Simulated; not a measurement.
# V3Hg: the cost of one run

Method: DFT PBE, scalar-relativistic, plane waves, PAW.

## Step 1: The structure to begin with

The structure is hexagonal, space group P6/mmm (No. 191). Conventional cell: a = 4.180 Å, b = 4.180 Å, c = 4.411 Å, α = 90.00°, β = 90.00°, γ = 120.00°. V (site symmetry 6/mmm) is surrounded by 2 Hg at 2.21 Å. V (site symmetry -6m2) is surrounded by 3 V at 2.41 Å and 3 Hg at 2.41 Å. Hg (site symmetry 6/mmm) is surrounded by 8 V at 2.21 to 2.41 Å.

Coordinates:

```cif
data_structure
_symmetry_space_group_name_H-M 'P 1'
_symmetry_Int_Tables_number 1
_cell_length_a 4.1798
_cell_length_b 4.1798
_cell_length_c 4.4114
_cell_angle_alpha 90.000
_cell_angle_beta 90.000
_cell_angle_gamma 120.000
_cell_volume 66.75
loop_
_atom_site_label
_atom_site_type_symbol
_atom_site_fract_x
_atom_site_fract_y
_atom_site_fract_z
_atom_site_occupancy
V1 V 0.00000 0.00000 0.50000 1
V2 V 0.33333 0.66667 0.00000 1
V3 V 0.66667 0.33333 0.00000 1
Hg1 Hg 0.00000 0.00000 0.00000 1
```

(A quick probe on a coarse mesh, which set the mesh and smearing, is not shown.)

## Step 3: Coarse relaxation

Input file input.yaml:

```yaml
crystal:
  lattice:
    - [4.179846584, 0.0, 0.0]
    - [-2.089923292, 3.6198533257, 0.0]
    - [0.0, 0.0, 4.4113943222]
  atoms:
    - { symbol: V, position: [0.0, 0.0, 0.5], spin: -1.15 }
    - { symbol: V, position: [0.3333333333, 0.6666666667, 0.0], spin: 1.12 }
    - { symbol: V, position: [0.6666666667, 0.3333333333, 0.0], spin: 1.12 }
    - { symbol: Hg, position: [0.0, 0.0, 0.0] }
basis:
  ecutwfc: 420
kpoints:
  mp_grid: { grid: [6, 6, 4] }
hamiltonian:
  xc: pbe
scf:
  occupations: { method: gaussian, width: 0.1 }
  lower_state_search: "off"
output:
  forces: true
  stress: true
  eigenvalues: true
  populations: true
magnetization:
  spin_polarized: true
relax:
  adjacent_minimum: "off"
  f_tol: 0.04
  max_steps: 70
  cell: { stress_tol: 0.4 }
```

On the command line:

```console
$ dft run input.yaml --threads 1 --pin off --max-ram 2560MiB --backend cpu --events-out ev --progress --plain --runs-dir out
```

Q: Estimate wall time and peak memory on 1 thread of Arm Neoverse V1, shared host.

About 1.8 min, with a peak of 0.46 GiB.
